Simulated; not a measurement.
# Co3Si: a trial structure relaxed, part 2 of 2

Aim: relax a trial structure of Co3Si and see where it ends.

DFT PBE, scalar-relativistic, plane waves, PAW. The steps go on from the part before.

**4. Full relaxation**

The end of the coarse run is made exact in the group found at a tolerance of 0.06 Å and reduced to its primitive cell.

input.yaml reads:

```yaml
crystal:
  lattice:
    - [2.3116261446, 1.3346179769, 3.8268502224]
    - [-2.3116261446, 1.3346179769, 3.8268502224]
    - [0.0, -2.6692359537, 3.8268502224]
  atoms:
    - { symbol: Co, position: [0.5, 0.5, 0.0], spin: 1.59 }
    - { symbol: Co, position: [0.0, 0.5, 0.5], spin: 1.59 }
    - { symbol: Co, position: [0.5, 0.0, 0.5], spin: 1.59 }
    - { symbol: Si, position: [0.5, 0.5, 0.5] }
basis:
  ecutwfc: 420
kpoints:
  mp_grid: { grid: [12, 12, 12] }
hamiltonian:
  xc: pbe
scf:
  occupations: { method: gaussian, width: 0.1 }
output:
  forces: true
  stress: true
  eigenvalues: true
  populations: true
  write_density: true
  write_potential: true
  elf: true
  volumetric_format: npy
magnetization:
  spin_polarized: true
relax:
  adjacent_minimum: "off"
  f_tol: 0.01
  max_steps: 80
  cell: { stress_tol: 0.05 }
```

Launch:

```
> dft run input.yaml --threads 1 --pin off --max-ram 2560MiB --backend cpu --events-out ev --progress --plain --runs-dir out
```

Standard output:

```text
Warning: RAYON_NUM_THREADS=1 ignored (pool sized by the plan → 1); use --threads N
Engine: dft, x86_64-unknown-linux-gnu
Pseudopotentials: kind: paw
Pseudopotential: Co, paw, valence charge 17, recommended cutoff 420 eV (normal), Co.paw
Pseudopotential: Si, paw, valence charge 4, recommended cutoff 420 eV (normal), Si.paw
Functional definition: PBE
  parameter kappa = 0.804
  parameter beta = 0.06672455060314922
  exchange = pbe_x(kappa = kappa, mu = beta*pi^2/3)
  correlation = pbe_c(beta = beta)
Crystal: 4 atoms, lattice volume = 70.838 Å³
Basis set: ecut = 420 eV, 1387 PW (Γ), exchange–correlation on 64×64×64 points (8 copies of the dense FFT grid, shifted against one another)
Bands: 36, of which v1, the nominal top of the filled ones, is band 28 counted from 1 (27 counted from 0)
Symmetry: 12 space group operations
Space group: R-3m (ITA 166), of the structure as read, at distance tolerance 4.1e-5 Å
Magnetic group: BNS 166.97 (UNI 1327), of the structure as read, at distance tolerance 4.1e-5 Å
k-points: 189 of 1728
Non-local potential: Co, projectors of the file, l = 0: 3, l = 1: 2, l = 2: 3, l = 3: 1
Non-local potential: Si, projectors of the file, l = 0: 2, l = 1: 2, l = 2: 2
PAW form: soft (Blöchl's): semilocal exchange-correlation on the pseudo side does not see the compensation charge
PAW one-centre angular grid: Co, 590 points (default); XC on 64 Gauss nodes
PAW one-centre angular grid: Si, 110 points (default); XC on 64 Gauss nodes
Initial density: superposition of atomic densities (chi_scale 0.1, normalization cell)
Starting moments: Σ|m| = 4.77 μB on 3 of 4 sites
Initial wavefunctions: pseudopotential atomic-orbital guess
Functional: x = pbe(κ = 0.804, μ = 0.2195149727645171), c = pbe(β = 0.06672455060314922)
iter 1 solved again at ethr=2.64e-3 eV; its pass at ethr=3.10e-3 eV (dr2=1.45e0 eV) is discarded
SCF iter   1: F=—  HF=-16008.413113 eV  |F-HF|=—  |Δ(HF+E_count)|=         —  Δρ=4.50e-2 (↑2.03e-2 ↓4.50e-2)  dr2=1.47e0  dr2_m=4.06e-1  M=4.751 μB ∫|m|=5.007 μB  β_m=0.30  ethr=2.64e-3  ⟨swp⟩=1.0  Hψ=72675  notcnv=0
Mixer restart at iter 1: flushing history
preconditioner: auto → Kerker (q_TF=auto, 2.616 Å⁻¹)  [metal: Δε(μ)=0.001 eV  Ē_g=5.891 eV  σ=0.100 eV  W_gap=0.00  n_scr=14 (ndim 8)  ℏωp=24.6 eV  f_vac=0.032  D(μ)=4.87/eV (n_scr^D=58)]
spin=Collinear: Kerker preconditioning applied to the charge; magnetization (m = ρ↑ − ρ↓) channel mixes plain (no charge-response kernel on spin).
SCF iter   2: F=—  HF=-16008.740099 eV  |F-HF|=—  |Δ(HF+E_count)|=   3.27e-1  Δρ=2.53e-2 (↑2.53e-2 ↓2.25e-2)  dr2=1.23e0  dr2_m=2.09e-1  M=4.687 μB ∫|m|=4.976 μB  β_m=0.48  ethr=2.64e-3  ⟨swp⟩=2.0  Hψ=16534  notcnv=0  defer=2
SCF iter   3: F=—  HF=-16010.173661 eV  |F-HF|=—  |Δ(HF+E_count)|=    1.43e0  Δρ=1.86e-2 (↑1.86e-2 ↓1.52e-2)  dr2=1.13e0  dr2_m=4.87e-2  M=4.557 μB ∫|m|=4.916 μB  β_m=0.74  ethr=2.23e-3  ⟨swp⟩=2.0  Hψ=18857  notcnv=0  defer=672
SCF iter   4: F=—  HF=-16011.149059 eV  |F-HF|=—  |Δ(HF+E_count)|=   9.75e-1  Δρ=1.49e-2 (↑9.32e-3 ↓1.49e-2)  dr2=5.94e-1  dr2_m=7.48e-3  M=4.305 μB ∫|m|=4.776 μB  β_m=0.83  ethr=2.06e-3  ⟨swp⟩=2.5  Hψ=22056  notcnv=0  defer=742
SCF iter   5: F=—  HF=-16011.055014 eV  |F-HF|=—  |Δ(HF+E_count)|=   9.40e-2  Δρ=1.09e-2 (↑1.09e-2 ↓8.40e-3)  dr2=1.51e-1  dr2_m=1.24e-3  M=4.197 μB ∫|m|=4.690 μB  β_m=0.91  ethr=1.08e-3  ⟨swp⟩=2.6  Hψ=22963  notcnv=0  defer=768
SCF iter   6: F=—  HF=-16011.063386 eV  |F-HF|=—  |Δ(HF+E_count)|=         —  Δρ=2.98e-3 (↑2.98e-3 ↓1.25e-3)  dr2=7.11e-3  dr2_m=1.24e-3  M=4.181 μB ∫|m|=4.665 μB  β_m=0.91  ethr=2.74e-4  ⟨swp⟩=2.1  Hψ=20684  notcnv=0  defer=765
Mixer restart at iter 6: flushing history
SCF iter   7: F=—  HF=-16011.068625 eV  |F-HF|=—  |Δ(HF+E_count)|=   5.24e-3  Δρ=2.35e-3 (↑2.35e-3 ↓1.84e-3)  dr2=8.13e-3  dr2_m=5.40e-5  M=4.191 μB ∫|m|=4.671 μB  β_m=0.91  ethr=1.29e-5  ⟨swp⟩=2.0  Hψ=27224  notcnv=0  defer=769
SCF iter   8: F=—  HF=-16011.066999 eV  |F-HF|=—  |Δ(HF+E_count)|=   1.63e-3  Δρ=1.26e-3 (↑1.22e-3 ↓1.26e-3)  dr2=3.00e-3  dr2_m=5.35e-6  M=4.188 μB ∫|m|=4.669 μB  β_m=0.85  ethr=1.29e-5  ⟨swp⟩=3.0  Hψ=26071  notcnv=0  defer=766
SCF iter   9: F=—  HF=-16011.067280 eV  |F-HF|=—  |Δ(HF+E_count)|=   2.80e-4  Δρ=7.16e-4 (↑7.16e-4 ↓5.30e-4)  dr2=8.04e-4  dr2_m=1.01e-5  M=4.190 μB ∫|m|=4.671 μB  β_m=0.93  ethr=5.45e-6  ⟨swp⟩=1.8  Hψ=18779  notcnv=0  defer=764
SCF iter  10: F=—  HF=-16011.067451 eV  |F-HF|=—  |Δ(HF+E_count)|=   1.71e-4  Δρ=2.44e-4 (↑8.86e-5 ↓2.44e-4)  dr2=1.16e-4  dr2_m=6.77e-6  M=4.190 μB ∫|m|=4.672 μB  β_m=0.96  ethr=1.46e-6  ⟨swp⟩=2.0  Hψ=19507  notcnv=0  defer=765
SCF iter  11: F=—  HF=-16011.067485 eV  |F-HF|=—  |Δ(HF+E_count)|=   3.38e-5  Δρ=2.39e-4 (↑1.25e-4 ↓2.39e-4)  dr2=8.80e-5  dr2_m=2.43e-6  M=4.189 μB ∫|m|=4.671 μB  β_m=0.98  ethr=2.11e-7  ⟨swp⟩=2.3  Hψ=18630  notcnv=0  defer=765
SCF iter  12: F=—  HF=-16011.067481 eV  |F-HF|=—  |Δ(HF+E_count)|=   4.32e-6  Δρ=2.09e-5 (↑1.83e-5 ↓2.09e-5)  dr2=1.86e-6  dr2_m=1.17e-8  M=4.189 μB ∫|m|=4.671 μB  β_m=0.99  ethr=1.60e-7  ⟨swp⟩=2.0  Hψ=17523  notcnv=0  defer=765
SCF iter  13: F=—  HF=-16011.067481 eV  |F-HF|=—  |Δ(HF+E_count)|=   2.00e-7  Δρ=1.44e-5 (↑5.67e-6 ↓1.44e-5)  dr2=2.72e-7  dr2_m=1.57e-8  M=4.189 μB ∫|m|=4.671 μB  β_m=0.97  ethr=3.38e-9  ⟨swp⟩=2.0  Hψ=17857  notcnv=0  defer=765
SCF iter  14: F=—  HF=-16011.067481 eV  |F-HF|=—  |Δ(HF+E_count)|=   2.24e-9  Δρ=1.48e-6 (↑8.17e-7 ↓1.48e-6)  dr2=2.12e-9  dr2_m=2.36e-10  M=4.189 μB ∫|m|=4.671 μB  β_m=0.98  ethr=4.95e-10  ⟨swp⟩=2.0  Hψ=18985  notcnv=0  defer=765
SCF iter  15: F=-16011.067481 eV  HF=-16011.067481 eV  |F-HF|=2.44e-9  |Δ(HF+E_count)|=   3.23e-9  Δρ=1.65e-6 (↑6.41e-7 ↓1.65e-6)  dr2=3.33e-9  dr2_m=2.09e-10  M=4.189 μB ∫|m|=4.671 μB  ethr=3.86e-12  ⟨swp⟩=11.0  Hψ=83812  notcnv=0
SCF 1 converged in 15 iterations: F = -16011.067481 eV  dr2 = 3.33e-9
relax step   1: F+E_penalty+E_count = -16011.06748084 eV  Δ(F+E_penalty+E_count) = +0.000e0 eV  max|allowed force component| = 1.603e-28 eV/Å  Δτ_max = 0.0000 Å  P = -0.043 GPa  Ω = 70.838 Å³  (15 SCF iters, dr2 threshold 1.00e-7 eV, accepted)
[... 12 lines left out ...]
relax step   2: F+E_penalty+E_count = -16011.06758073 eV  Δ(F+E_penalty+E_count) = -9.989e-5 eV  max|allowed force component| = 4.060e-28 eV/Å  Δτ_max = 0.0000 Å  P = -0.031 GPa  Ω = 70.825 Å³  energy of the carried Pulay correction = +7.335e-6 eV  (5 SCF iters, dr2 threshold 1.03e-7 eV, accepted)
[... 12 lines left out ...]
relax step   3: F+E_penalty+E_count = -16011.06767212 eV  Δ(F+E_penalty+E_count) = -9.139e-5 eV  max|allowed force component| = 2.377e-28 eV/Å  Δτ_max = 0.0000 Å  P = +0.003 GPa  Ω = 70.790 Å³  energy of the carried Pulay correction = +2.707e-5 eV  (7 SCF iters, dr2 threshold 4.25e-8 eV, accepted)
[... 11 lines left out ...]
relax step   4: F+E_penalty+E_count = -16011.06764584 eV  Δ(F+E_penalty+E_count) = +2.627e-5 eV  max|allowed force component| = 1.279e-27 eV/Å  Δτ_max = 0.0000 Å  P = +0.004 GPa  Ω = 70.790 Å³  stress off target by 6.01e-3 GPa  SCF on the basis re-selected at this cell (its energy is not comparable with the rows above)  (7 SCF iters)
basis re-selected at this cell: Δ(F+E_penalty+E_count) = +2.627e-5 eV, ΔP = +0.000 GPa vs the last step (what re-selecting the basis moved, of the pressure what is left beyond the Pulay correction that the steps carried, after the strain that the cell walked since its last selection, with what the two solves' SCF thresholds leave and, on support functions, any second-order correction that the steps lacked; it is no measure of the basis error at this ecutwfc). This SCF's stress stands 6.01e-3 GPa from its target on what of the cell is left free (relax.cell.stress_tol is 5.00e-2 GPa) and its largest allowed force component is 1.28e-27 eV/Å (relax.f_tol is 1.00e-2 eV/Å): within both
SCF converged after 7 iterations
Magnetization: 4.1832 μB (29.5916 up, 25.4084 down)
Absolute magnetization: 4.6646 μB (∫|ρ↑−ρ↓|, with the PAW one-centre terms)
Spin contamination: 0.1136 ħ² per cell (⟨S²⟩ above its minimum at these occupations)
Per-site moments (μB) at R_I (Å): [(1.4484786482761551, 0.9524075591621208), (1.4484786482761551, 0.9524075591621208), (1.4484786482761554, 0.9524075591621208), (-0.045993547435387354, 0.9630491463251161)]
Free energy (F): -16011.067646 eV
Harris-Foulkes:  -16011.067646 eV  (|F-HF|=5.82e-11)
Internal energy: -16011.043621 eV  (E = F + TS)
E sigma→0 (E₀):  -16011.055634 eV
Entropy (-TS):   -0.024024 eV (-6.006 meV/atom)
Fermi energy:    8.972705 eV
--- Per-component energies (eV) ---
  E_band       = -1201.601126
  E_kinetic    = 1403.445815
  E_local      = -13015.613273  (includes V_loc(G=0)·N_el)
  E_nonlocal   = 1396.960544
  E_hartree    = 5577.492967
  E_xc         = -528.638241
  E_vxc        = -657.319516  (∫ρ·V_xc dr)
  E_paw        = -5066.473202  (= ΣΔE_a)
  E_vpaw       = -1484.060641  (= ΣTr[D̂ρ^β])
  E_aug_tail   = 0.000227  (compensation charges beyond the density's cutoff)
  E_ewald      = -5778.218458
  E_smearing   = -0.024024  (= −TS)
  E_closure    = -0.000000  (closes the sum)
  Σ components = -16011.067646   (vs F -16011.067646, Δ=0.00e0)
--- Forces (eV/Å), atoms counted from 1 ---
  atom   1  Co    -0.00000000    -0.00000000     0.00000000
  atom   2  Co    -0.00000000     0.00000000    -0.00000000
  atom   3  Co     0.00000000     0.00000000     0.00000000
  atom   4  Si     0.00000000     0.00000000     0.00000000
  max |Σ_I F_I| component: 2.69e-28 eV/Å
--- Stress (GPa, compression-positive) ---
        0.002456      -0.000000       0.000000
       -0.000000       0.002456       0.000000
        0.000000       0.000000       0.006015
  P = ⅓ Tr σ = 0.0036 GPa (0.036 kbar)
--- Band table (eV; the first three rows and the last of 378) ---
  k-point 0 ↑: bands = ["-86.7952", "-86.7243", "-86.7243", "-50.5775", "-50.2246", "-50.2246", "-49.9407", "-49.9407", "-49.9113", "-49.8377", "-49.8377", "-49.8192", "-0.6327", "4.1720", "4.7864", "5.3614", "5.3614", "5.9250", "6.2184", "6.2184", "7.1547", "7.3665", "7.3665", "7.7727", "7.7727", "7.9282", "7.9338", "7.9338", "9.2593", "9.2593", "9.3258", "12.2237", "12.5835", "15.0143", "15.0143", "15.6623"]
[... 3 lines left out ...]
--- Relaxed structure (3 steps of the walk, 3 accepted, 1 SCFs on fresh bases) ---
  F+E_penalty+E_count = -16011.06764584 eV   max|allowed force component| = 1.279e-27 eV/Å   (the final SCF, on the basis selected at the relaxed cell)
  cell:  # Å, volume = 70.7898 Å³
    - [2.3088668100899903, 1.3330248743451434, 3.8333815179835473]
    - [-2.3088668100899903, 1.3330248743451434, 3.8333815179835473]
    - [2.32958602950939e-33, -2.6660497486402015, 3.833381518000964]
  atoms:
    - { symbol: Co, position: [0.49999999999999994, 0.49999999999999994, -5.551115123125783e-17] }
    - { symbol: Co, position: [-5.551115123125783e-17, 0.4999999999999999, 0.4999999999999999] }
    - { symbol: Co, position: [0.4999999999999999, -5.551115123125783e-17, 0.4999999999999999] }
    - { symbol: Si, position: [0.4999999999999999, 0.4999999999999999, 0.4999999999999999] }
--- Löwdin populations: 4 sites ---
  site symbol       q [e]    m [muB]
     0     Co     16.6716     1.4573
     1     Co     16.6716     1.4573
     2     Co     16.6716     1.4573
     3     Si      4.4851    -0.0863
  spilling = 0.009094 (of n_electrons = 55.000000)
```

Wall time 4.9 min (1 thread of Intel Xeon Platinum 8259CL at 2.50GHz (Skylake/Cascade Lake), shared host); peak memory 0.97 GiB.

The steps of the relaxation:

```
step  E - E(step 1) (eV/cell)  largest force component (eV/Å)  pressure (GPa)  volume (Å³)
   1                   0.0000                          0.0000           -0.04        70.84
   2                  -0.0001                          0.0000           -0.03        70.83
   3                  -0.0002                          0.0000            0.00        70.79
   4                  -0.0002                          0.0000            0.00        70.79
```

Step 1 is the start. Step 4 repeats the geometry before it on a plane-wave basis chosen anew for that cell, so its energy need not be comparable with the rows above.

Lengths and angles in the start's conventional setting:

|  | before | after | change |
| --- | --- | --- | --- |
| a (Å) | 4.623 | 4.618 | -0.1 % |
| b (Å) | 4.623 | 4.618 | -0.1 % |
| c (Å) | 11.481 | 11.500 | +0.2 % |
| volume (Å³/atom) | 17.71 | 17.70 | -0.1 % |
| shortest distance (Å) | 2.312 | 2.309 | -0.1 % |
| space group (0.01 Å) | R-3m | R-3m | same |

The run keeps the 12 symmetry operations of the start, so it could not have lowered the symmetry.

Per atom:

| atom | moment in the atom's sphere (μB) | Löwdin electrons |
| --- | --- | --- |
| Co1 | 1.45 | 16.67 |
| Co2 | 1.45 | 16.67 |
| Co3 | 1.45 | 16.67 |
| Si4 | -0.05 | 4.49 |

The Löwdin counts miss 0.50 of the 55 electrons, which the atomic orbitals do not span, so they are no charges.

The maps below are laid out on this run's own conventional cell (a, b, c = 4.618, 4.618, 11.500 Å).

Density in a lattice plane of the grid's cell (edges 4.62 and 11.50 Å, at 0.000 of the third edge), which holds Co and Si.

Ten even steps from ' ' (0.02 e/Å³) to '@' (57.06 e/Å³):
```
                    
                    
                    
                    
                    
                    
                    
                    
                    
                    
                    
                    
                    
                    
                    
                    
                    
                    
                    
        ..@@..      
```
Columns run along the first of these edges and rows up along the second, over one cell in 10 and 20 even steps from the bottom left corner. Atoms in the plane (fractional): Co at (0.50, 0.00), Si at (1.00, 0.50).

ELF in the same plane.

Ten even steps from ' ' (0.03) to '@' (0.98):
```
    ....::==::....  
    ..::::::::::..  
      ::======::    
......::======::....
--::....::==::....::
--........--........
--..::::..::..::::..
**==::....::....::==
++****==..  ..==****
**--**==..  ..==**--
++****==..  ..==****
**==::....::....::==
--..::::..::..::::..
--........--........
--::....::==::....::
......::======::....
      ::======::    
    ..::::::::::..  
    ....::==::....  
  ......**@@**......
```
Columns run along the first of these edges and rows up along the second, over one cell in 10 and 20 even steps from the bottom left corner. Atoms in the plane (fractional): Co at (0.50, 0.00), Si at (1.00, 0.50).

Both are smooth fields of the valence electrons: close to the nuclei they are not physical.

Spin density (up less down) in a lattice plane of the grid's cell (edges 4.62 and 11.50 Å, at 0.000 of the third edge), which holds Co and Si.

Values in e/Å³, 12 rows by 6 columns:
```
 0.00  0.00  0.01  0.01  0.01  0.00
 0.00  0.00 -0.01 -0.01 -0.01  0.00
-0.01  0.00  0.01 -0.01  0.01  0.00
-0.02  0.06  0.20  0.00  0.20  0.06
-0.02  0.00  0.01 -0.01  0.01  0.00
-0.01 -0.01 -0.01 -0.01 -0.01 -0.01
-0.02  0.00  0.01 -0.01  0.01  0.00
-0.02  0.06  0.20  0.00  0.20  0.06
-0.01  0.00  0.01 -0.01  0.01  0.00
 0.00  0.00 -0.01 -0.01 -0.01  0.00
 0.00  0.00  0.01  0.01  0.01  0.00
-0.01  0.00  0.20  6.32  0.20  0.00
```
Columns run along the first of these edges and rows up along the second, over one cell in 6 and 12 even steps from the bottom left corner. Atoms in the plane (fractional): Co at (0.50, 0.00), Si at (1.00, 0.50).

The highest ELF values outside the cores: 0.75 beside Si, off the lines to its neighbours, 0.9 Å from Si; 0.74 on the Si–Co line, 0.9 Å from Si.

**5. Changed: mp_grid.shift [0.5, 0.5, 0.5]**

input.yaml reads:

```yaml
crystal:
  lattice:
    - [2.3088668101, 1.3330248743, 3.833381518]
    - [-2.3088668101, 1.3330248743, 3.833381518]
    - [0.0, -2.6660497486, 3.833381518]
  atoms:
    - { symbol: Co, position: [0.5, 0.5, 0.0], spin: 1.59 }
    - { symbol: Co, position: [0.0, 0.5, 0.5], spin: 1.59 }
    - { symbol: Co, position: [0.5, 0.0, 0.5], spin: 1.59 }
    - { symbol: Si, position: [0.5, 0.5, 0.5] }
basis:
  ecutwfc: 420
kpoints:
  mp_grid: { grid: [12, 12, 12], shift: [0.5, 0.5, 0.5] }
hamiltonian:
  xc: pbe
scf:
  occupations: { method: gaussian, width: 0.1 }
output:
  forces: true
  eigenvalues: true
  stress: true
magnetization:
  spin_polarized: true
```

Launch:

```
> dft run input.yaml --threads 1 --pin off --max-ram 2560MiB --backend cpu --events-out ev --progress --plain --runs-dir out
```

Standard output (excerpt; [...] marks lines left out):

```text
Warning: RAYON_NUM_THREADS=1 ignored (pool sized by the plan → 1); use --threads N
[...]
[... 4 set-up lines as earlier in the session ...]
[...]
Crystal: 4 atoms, lattice volume = 70.790 Å³
Basis set: ecut = 420 eV, 1393 PW (Γ), exchange–correlation on 64×64×64 points (8 copies of the dense FFT grid, shifted against one another)
Bands: 36, of which v1, the nominal top of the filled ones, is band 28 counted from 1 (27 counted from 0)
[... 2 set-up lines as earlier in the session ...]
Magnetic group: BNS 166.97 (UNI 1327), of the structure as read, at distance tolerance 4.1e-5 Å
k-points: 182 of 1728
[...]
Starting moments: Σ|m| = 4.77 μB on 3 of 4 sites
[...]
Absolute magnetization: 4.6691 μB (∫|ρ↑−ρ↓|, with the PAW one-centre terms)
Spin contamination: 0.1134 ħ² per cell (⟨S²⟩ above its minimum at these occupations)
Per-site moments (μB) at R_I (Å): [(1.4516079497169398, 0.9524075591540226), (1.4516079497169396, 0.9524075591540226), (1.4516079497169394, 0.9524075591540226), (-0.04443966697667126, 0.9630491463242496)]
Free energy (F): -16011.065925 eV
[...]
E sigma→0 (E₀):  -16011.053338 eV
Entropy (-TS):   -0.025175 eV (-6.294 meV/atom)
Fermi energy:    8.967417 eV
[...]
--- Forces (eV/Å), atoms counted from 1 ---
  atom   1  Co     0.00000000     0.00000000    -0.00000000
  atom   2  Co    -0.00000000    -0.00000000    -0.00000000
  atom   3  Co    -0.00000000     0.00000000    -0.00000000
  atom   4  Si     0.00000000     0.00000000    -0.00000000
[...]
--- Stress (GPa, compression-positive) ---
       -0.001136      -0.000000       0.000000
       -0.000000      -0.001136       0.000000
        0.000000       0.000000       0.098855
  P = ⅓ Tr σ = 0.0322 GPa (0.322 kbar)
--- Band table (eV; the first three rows and the last of 364) ---
[...]
```

Run time: 86 s. Hardware: 1 thread of Intel Xeon Platinum 8259CL at 2.50GHz (Skylake/Cascade Lake), shared host; peak memory 0.94 GiB.

| run | ending | energy change | pressure (GPa) | gap (eV) | abs. moment (μB) | force (eV/Å) | cycles | time |
| --- | --- | --- | --- | --- | --- | --- | --- | --- |
| step 4 | converged | 0 | 0.0 | 0.00 | 4.66 | 0.00 | - | 4.9 min |
| variant | converged | +0.4 meV/atom | 0.0 | 0.00 | 4.67 | 0.00 | 14 | 86 s |

Changing the k-point mesh leaves the energy as it was (+0.4 meV/atom).

**6. Outcome**

The summary covers parts 1 to 2. Changes of volume or cell count from the first structure of part 1.

| quantity | value |
| --- | --- |
| symmetry at the end (tolerance 0.05 Å) | space group R-3m (No. 166) |
| conventional cell | a = 4.618 Å, b = 4.618 Å, c = 11.500 Å, α = 90.00°, β = 90.00°, γ = 120.00° |
| volume | 17.70 Å³/atom |
| energy over the elements | +0.80 eV/atom |
| gap on the mesh | none (metal) |
| total moment | 4.18 μB/cell |

In words: The space group R-3m (No. 166) is kept, and the volume per atom grows by 28.3 % from the first guess. The formation energy is positive, so the separate elements lie lower. No finished test with a distortion of lower symmetry is shown, so the end may be a saddle point. Other magnetic orders were not searched.
